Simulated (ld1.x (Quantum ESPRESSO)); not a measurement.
# A PAW potential for As, from input to tests, part 2 of 2

Do these settings give a usable potential? It is generated, then checked for transferability, scattering, ghosts and hardness.

ld1.x (Quantum ESPRESSO) 7.5; PBE, scalar-relativistic. The steps go on from the part before.

## (3) Configuration tests

File As.test.in:

```
 &input
   title='As', zed=33., rel=1, dft='PBE', iswitch=2,
   config='[Ar] 3d10 4s2 4p2'
 /
 &test
   file_pseudo='As.UPF', nconf=8,
   configts(1)='3s2 3p6 3d10 4s2 4p2',
   configts(2)='3s2 3p6 3d10 4s2 4p3',
   configts(3)='3s2 3p6 3d10 4s2 4p1',
   configts(4)='3s2 3p6 3d10 4s2 4p0',
   configts(5)='3s2 3p6 3d10 4s0 4p5',
   configts(6)='3s1 3p6 3d10 4s2 4p3',
   configts(7)='3s2 3p6 3d10 4s1 4p4',
   configts(8)='3s2 3p6 3d10 4s2 4p2.5'
 /
```

Launch:

```console
$ ld1.x < As.test.in > As.test.out
```

As.test.out, the pseudopotential blocks, each with the warnings that came before it:

```text
     ---------------------- Testing the pseudopotential ----------------------

     As
     scalar relativistic calculation

     atomic number is 33.00   valence charge is 23.00
     dft =SLA  PW   PBX  PBC   lsd =0 sic =0 latt =0  beta=0.20 tr2=1.0E-14
     mesh =1209 r(mesh) =  99.83237 xmin = -7.00 dx = 0.01250

     n l     nl             e AE (Ry)        e PS (Ry)    De AE-PS (Ry)
     1 0     3S   1( 2.00)      -14.70548      -14.70506       -0.00042
     2 1     3P   1( 6.00)      -10.54334      -10.54288       -0.00046
     3 2     3D   1(10.00)       -3.70427       -3.70380       -0.00047
     2 0     4S   1( 2.00)       -1.71657       -1.71645       -0.00011
     3 1     4P   1( 2.00)       -0.98044       -0.98040       -0.00003

     eps = 7.8E-15  iter =  9

     Etot =   -4520.944389 Ry,   -2260.472195 Ha,  -61510.581986 eV
     Etotps =  -770.528791 Ry,    -385.264396 Ha,  -10483.578279 eV

     Ekin =     727.778947 Ry,     363.889474 Ha,    9901.937016 eV
     Encl =   -1876.290486 Ry,    -938.145243 Ha,  -25528.232557 eV
     Ehrt =     544.683667 Ry,     272.341833 Ha,    7410.798816 eV
     Ecxc =    -166.700920 Ry,     -83.350460 Ha,   -2268.081554 eV
     (Ecc =     -57.061052 Ry,     -28.530526 Ha,    -776.355161 eV)

     ---------------------- End of pseudopotential test ----------------------

     ---------------------- Testing the pseudopotential ----------------------

     As
     scalar relativistic calculation

     atomic number is 33.00   valence charge is 23.00
     dft =SLA  PW   PBX  PBC   lsd =0 sic =0 latt =0  beta=0.20 tr2=1.0E-14
     mesh =1209 r(mesh) =  99.83237 xmin = -7.00 dx = 0.01250

     n l     nl             e AE (Ry)        e PS (Ry)    De AE-PS (Ry)
     1 0     3S   1( 2.00)      -13.98721      -14.00631        0.01910  !
     2 1     3P   1( 6.00)       -9.82512       -9.84629        0.02116  !
     3 2     3D   1(10.00)       -2.98741       -3.01250        0.02509  !
     2 0     4S   1( 2.00)       -1.06528       -1.06888        0.00360
     3 1     4P   1( 3.00)       -0.38182       -0.38262        0.00081

     eps = 2.6E-15  iter = 21

     Etot =   -4521.616832 Ry,   -2260.808416 Ha,  -61519.731037 eV
     Etotps =  -771.201743 Ry,    -385.600872 Ha,  -10492.734253 eV
     dEtot_ae =      -0.672443 Ry
     dEtot_ps =      -0.672952 Ry,   Delta E=       0.000509 Ry

     Ekin =     729.243074 Ry,     364.621537 Ha,    9921.857477 eV
     Encl =   -1893.344689 Ry,    -946.672345 Ha,  -25760.266819 eV
     Ehrt =     560.102565 Ry,     280.051283 Ha,    7620.583621 eV
     Ecxc =    -167.202693 Ry,     -83.601347 Ha,   -2274.908532 eV
     (Ecc =     -57.061052 Ry,     -28.530526 Ha,    -776.355161 eV)

     ---------------------- End of pseudopotential test ----------------------

     ---------------------- Testing the pseudopotential ----------------------

     As
     scalar relativistic calculation

     atomic number is 33.00   valence charge is 23.00
     dft =SLA  PW   PBX  PBC   lsd =0 sic =0 latt =0  beta=0.20 tr2=1.0E-14
     mesh =1209 r(mesh) =  99.83237 xmin = -7.00 dx = 0.01250

     n l     nl             e AE (Ry)        e PS (Ry)    De AE-PS (Ry)
     1 0     3S   1( 2.00)      -15.55695      -15.54312       -0.01383  !
     2 1     3P   1( 6.00)      -11.39456      -11.37865       -0.01591  !
     3 2     3D   1(10.00)       -4.55237       -4.53295       -0.01942  !
     2 0     4S   1( 2.00)       -2.45831       -2.45489       -0.00341
     3 1     4P   1( 1.00)       -1.66610       -1.66562       -0.00048

     eps = 1.7E-15  iter = 14

     Etot =   -4519.627442 Ry,   -2259.813721 Ha,  -61492.664003 eV
     Etotps =  -769.212016 Ry,    -384.606008 Ha,  -10465.662638 eV
     dEtot_ae =       1.316947 Ry
     dEtot_ps =       1.316775 Ry,   Delta E=       0.000172 Ry

     Ekin =     725.424370 Ry,     362.712185 Ha,    9869.901361 eV
     Encl =   -1855.567243 Ry,    -927.783621 Ha,  -25246.278474 eV
     Ehrt =     527.024883 Ry,     263.512442 Ha,    7170.538830 eV
     Ecxc =    -166.094027 Ry,     -83.047013 Ha,   -2259.824355 eV
     (Ecc =     -57.061052 Ry,     -28.530526 Ha,    -776.355161 eV)

     ---------------------- End of pseudopotential test ----------------------

     ---------------------- Testing the pseudopotential ----------------------

     As
     scalar relativistic calculation

     atomic number is 33.00   valence charge is 23.00
     dft =SLA  PW   PBX  PBC   lsd =0 sic =0 latt =0  beta=0.20 tr2=1.0E-14
     mesh =1209 r(mesh) =  99.83237 xmin = -7.00 dx = 0.01250

     n l     nl             e AE (Ry)        e PS (Ry)    De AE-PS (Ry)
     1 0     3S   1( 2.00)      -16.51665      -16.52291        0.00625  !
     2 1     3P   1( 6.00)      -12.35369      -12.35810        0.00441
     3 2     3D   1(10.00)       -5.50623       -5.50821        0.00199
     2 0     4S   1( 2.00)       -3.26556       -3.26543       -0.00013
     3 1     4P   1( 0.00)       -2.41608       -2.41988        0.00380

     eps = 5.4E-15  iter = 16

     Etot =   -4517.591313 Ry,   -2258.795657 Ha,  -61464.961066 eV
     Etotps =  -767.174825 Ry,    -383.587412 Ha,  -10437.945234 eV
     dEtot_ae =       3.353076 Ry
     dEtot_ps =       3.353967 Ry,   Delta E=      -0.000891 Ry

     Ekin =     722.544830 Ry,     361.272415 Ha,    9830.723219 eV
     Encl =   -1831.569295 Ry,    -915.784648 Ha,  -24919.769763 eV
     Ehrt =     507.234276 Ry,     253.617138 Ha,    6901.273902 eV
     Ecxc =    -165.384635 Ry,     -82.692318 Ha,   -2250.172592 eV
     (Ecc =     -57.061052 Ry,     -28.530526 Ha,    -776.355161 eV)

     ---------------------- End of pseudopotential test ----------------------

     ---------------------- Testing the pseudopotential ----------------------

     As
     scalar relativistic calculation

     atomic number is 33.00   valence charge is 23.00
     dft =SLA  PW   PBX  PBC   lsd =0 sic =0 latt =0  beta=0.20 tr2=1.0E-14
     mesh =1209 r(mesh) =  99.83237 xmin = -7.00 dx = 0.01250

     n l     nl             e AE (Ry)        e PS (Ry)    De AE-PS (Ry)
     1 0     3S   1( 2.00)      -14.23089      -14.09626       -0.13463  !
     2 1     3P   1( 6.00)      -10.06773       -9.92405       -0.14368  !
     3 2     3D   1(10.00)       -3.22368       -3.06581       -0.15786  !
     2 0     4S   1( 0.00)       -1.18898       -1.16570       -0.02328  !
     3 1     4P   1( 5.00)       -0.47285       -0.46701       -0.00584  !

     eps = 1.5E-16  iter = 20

     Etot =   -4520.216237 Ry,   -2260.108119 Ha,  -61500.674977 eV
     Etotps =  -769.813977 Ry,    -384.906988 Ha,  -10473.852727 eV
     dEtot_ae =       0.728152 Ry
     dEtot_ps =       0.714815 Ry,   Delta E=       0.013337 Ry

     Ekin =     727.523123 Ry,     363.761562 Ha,    9898.456354 eV
     Encl =   -1888.587407 Ry,    -944.293704 Ha,  -25695.540699 eV
     Ehrt =     558.493927 Ry,     279.246964 Ha,    7598.696984 eV
     Ecxc =    -167.243620 Ry,     -83.621810 Ha,   -2275.465366 eV
     (Ecc =     -57.061052 Ry,     -28.530526 Ha,    -776.355161 eV)

     ---------------------- End of pseudopotential test ----------------------

     Warning: n=2, l=1 expected 0 nodes, found 1
     Warning: n=3, l=2 expected 0 nodes, found 1
     ---------------------- Testing the pseudopotential ----------------------

     As
     scalar relativistic calculation

     atomic number is 33.00   valence charge is 23.00
     dft =SLA  PW   PBX  PBC   lsd =0 sic =0 latt =0  beta=0.20 tr2=1.0E-14
     mesh =1209 r(mesh) =  99.83237 xmin = -7.00 dx = 0.01250

     n l     nl             e AE (Ry)        e PS (Ry)    De AE-PS (Ry)
     1 0     3S   1( 1.00)      -15.64535      -15.19628       -0.44907  !
     2 1     3P   1( 6.00)      -11.46602      -10.98541       -0.48061  !
     3 2     3D   1(10.00)       -4.57823       -4.03712       -0.54112  !
     2 0     4S   1( 2.00)       -1.92780       -1.82803       -0.09977  !
     3 1     4P   1( 3.00)       -1.12070       -1.12468        0.00397

     eps = 4.2E-15  iter = 25

     Etot =   -4506.823705 Ry,   -2253.411853 Ha,  -61318.460290 eV
     Etotps =  -756.613194 Ry,    -378.306597 Ha,  -10294.246926 eV
     dEtot_ae =      14.120684 Ry
     dEtot_ps =      13.915598 Ry,   Delta E=       0.205086 Ry

     Ekin =     705.362372 Ry,     352.681186 Ha,    9596.943975 eV
     Encl =   -1833.493784 Ry,    -916.746892 Ha,  -24945.953767 eV
     Ehrt =     537.136964 Ry,     268.568482 Ha,    7308.120704 eV
     Ecxc =    -165.618746 Ry,     -82.809373 Ha,   -2253.357838 eV
     (Ecc =     -57.061052 Ry,     -28.530526 Ha,    -776.355161 eV)

     ---------------------- End of pseudopotential test ----------------------

     ---------------------- Testing the pseudopotential ----------------------

     As
     scalar relativistic calculation

     atomic number is 33.00   valence charge is 23.00
     dft =SLA  PW   PBX  PBC   lsd =0 sic =0 latt =0  beta=0.20 tr2=1.0E-14
     mesh =1209 r(mesh) =  99.83237 xmin = -7.00 dx = 0.01250

     n l     nl             e AE (Ry)        e PS (Ry)    De AE-PS (Ry)
     1 0     3S   1( 2.00)      -14.11229      -14.06133       -0.05096  !
     2 1     3P   1( 6.00)       -9.94968       -9.89561       -0.05407  !
     3 2     3D   1(10.00)       -3.10880       -3.05006       -0.05874  !
     2 0     4S   1( 1.00)       -1.12970       -1.12156       -0.00815  !
     3 1     4P   1( 4.00)       -0.42908       -0.42701       -0.00207

     eps = 7.8E-15  iter = 18

     Etot =   -4520.924689 Ry,   -2260.462344 Ha,  -61510.313946 eV
     Etotps =  -770.510908 Ry,    -385.255454 Ha,  -10483.334958 eV
     dEtot_ae =       0.019701 Ry
     dEtot_ps =       0.017884 Ry,   Delta E=       0.001817 Ry

     Ekin =     728.388495 Ry,     364.194247 Ha,    9910.230331 eV
     Encl =   -1890.776943 Ry,    -945.388472 Ha,  -25725.330855 eV
     Ehrt =     559.085195 Ry,     279.542597 Ha,    7606.741588 eV
     Ecxc =    -167.207654 Ry,     -83.603827 Ha,   -2274.976021 eV
     (Ecc =     -57.061052 Ry,     -28.530526 Ha,    -776.355161 eV)

     ---------------------- End of pseudopotential test ----------------------

     ---------------------- Testing the pseudopotential ----------------------

     As
     scalar relativistic calculation

     atomic number is 33.00   valence charge is 23.00
     dft =SLA  PW   PBX  PBC   lsd =0 sic =0 latt =0  beta=0.20 tr2=1.0E-14
     mesh =1209 r(mesh) =  99.83237 xmin = -7.00 dx = 0.01250

     n l     nl             e AE (Ry)        e PS (Ry)    De AE-PS (Ry)
     1 0     3S   1( 2.00)      -14.32739      -14.33674        0.00935  !
     2 1     3P   1( 6.00)      -10.16530      -10.17570        0.01041  !
     3 2     3D   1(10.00)       -3.32709       -3.33953        0.01243  !
     2 0     4S   1( 2.00)       -1.37738       -1.37923        0.00185
     3 1     4P   1( 2.50)       -0.66826       -0.66869        0.00043

     eps = 7.9E-15  iter = 20

     Etot =   -4521.355539 Ry,   -2260.677769 Ha,  -61516.175960 eV
     Etotps =  -770.940076 Ry,    -385.470038 Ha,  -10489.174085 eV
     dEtot_ae =      -0.411149 Ry
     dEtot_ps =      -0.411284 Ry,   Delta E=       0.000135 Ry

     Ekin =     728.627930 Ry,     364.313965 Ha,    9913.488016 eV
     Encl =   -1885.320190 Ry,    -942.660095 Ha,  -25651.087946 eV
     Ehrt =     552.719211 Ry,     276.359606 Ha,    7520.127974 eV
     Ecxc =    -166.967027 Ry,     -83.483513 Ha,   -2271.702130 eV
     (Ecc =     -57.061052 Ry,     -28.530526 Ha,    -776.355161 eV)

     ---------------------- End of pseudopotential test ----------------------
```

Energies count from the reference configuration 3s2 3p6 3d10 4s2 4p2; the error is all-electron less pseudo. A star marks tests that logged a warning.

| valence configuration | charge | ΔE all-electron (eV) | error AE − PS (meV) |
| --- | --- | --- | --- |
| 3s2 3p6 3d10 4s2 4p3 | 0 | -9.149 | +6.9 |
| 3s2 3p6 3d10 4s2 4p1 | +2 | 17.918 | +2.3 |
| 3s2 3p6 3d10 4s2 4p0 | +3 | 45.621 | -12 |
| 3s2 3p6 3d10 4s0 4p5 | 0 | 9.907 | +181 |
| 3s1 3p6 3d10 4s2 4p3 * | +1 | 192.122 | +2790 |
| 3s2 3p6 3d10 4s1 4p4 | 0 | 0.268 | +25 |
| 3s2 3p6 3d10 4s2 4p2.5 | +0.5 | -5.594 | +1.8 |

## (4) Does it scatter like the atom?

Taken from the files of the generation run. The phase is arctan(r·u′/u) with u = r·R, unwrapped, with energies in Ry. A pole is an energy at which the radial function vanishes at the test radius. The pseudo phase is shifted by a multiple of π to meet the all-electron one at the reference energy. Levels narrower than the energy grid can be missing from the poles. Left out: p, where the overlap operator is not positive , so their phases aren't trusted. The last column is the largest difference on the grid between −1 and +1 Ry.

| channel | radius (bohr) | reference (Ry) | poles AE | poles PS | window around the reference with phases within 0.05 rad (Ry) | largest difference near zero (rad) |
| --- | --- | --- | --- | --- | --- | --- |
| s | 1.51 | -1.72 | -14.61 | -14.61 | the whole range | 0.001 |
| d | 1.51 | -3.70 | -3.31 | -3.31 | below 2.0 | 0.009 |

Phases (rad) along the scan:

```
E (Ry)    d AE    d PS    s AE    s PS
-17.00   1.405   1.404   1.375   1.375
-16.04   1.400   1.399   1.356   1.356
-15.08   1.394   1.393   1.255   1.255
-14.12   1.387   1.387  -1.720  -1.720
-13.16   1.380   1.379  -1.761  -1.761
-12.20   1.371   1.371  -1.780  -1.780
-11.24   1.362   1.361  -1.796  -1.796
-10.28   1.350   1.350  -1.814  -1.814
 -9.32   1.337   1.336  -1.834  -1.834
 -8.36   1.319   1.319  -1.858  -1.858
 -7.40   1.296   1.296  -1.888  -1.888
 -6.44   1.262   1.261  -1.927  -1.927
 -5.48   1.198   1.197  -1.982  -1.982
 -4.52   0.976   0.975  -2.063  -2.063
 -3.56  -1.400  -1.399  -2.196  -2.196
 -2.60  -1.744  -1.744  -2.439  -2.439
 -1.64  -1.842  -1.842  -2.925  -2.925
 -0.68  -1.920  -1.921  -3.626  -3.626
  0.28  -2.014  -2.019  -4.107  -4.107
  1.24  -2.156  -2.173  -4.349  -4.350
  2.20  -2.410  -2.474  -4.482  -4.483
  3.16  -2.919  -3.122  -4.565  -4.566
  4.12  -3.638  -3.896  -4.622  -4.623
```

## (5) Plane-wave convergence, by spherical Bessel functions

A separate test, outside the generator: the pseudo-atom's Hamiltonian at the reference potential is diagonalised in spherical Bessel functions j_l(qr) that vanish at 20 bohr, with q² up to the cutoff.

No cutoffs are read. The overlap operator is not positive in p (lowest eigenvalue -42.131), so the test is not defined there. The ghost test is not conclusive.

## (6) Results

What follows sums up all 2 parts.

```
                                                quantity                                                             value
                                                 cutoffs                                                    not determined
                                            bound ghosts                                                    not determined
                            largest test error (AE − PS)  +2790 meV, for 3s1 3p6 3d10 4s2 4p3 (this test logged a warning)
largest phase difference near zero energy, channels read                                                         0.009 rad
         lowest eigenvalue of the overlap (Bessel basis)                                                       -42.131 (p)
```

**Reading.** The overlap operator is not positive definite in p, so a plane-wave run would break down once the basis is large enough. The worst unpolarised test, 3s1 3p6 3d10 4s2 4p3, is off by 2790 meV on 192.1 eV; by total energies transferability rates as poor. That test lies far up in energy; among those under 40 eV, nearer to bonding, the largest error is 181 meV. No cutoffs are read. Ghosts could not be judged. Near zero energy the phases of the channels with partial waves that could be evaluated agree within 0.009 rad. These are tests on the free atom; a crystal test is still owed.

Timing: the calculation behind this took 1.9 s of wall time on one thread of Arm Neoverse V2. The machine was shared, so the time is rough.
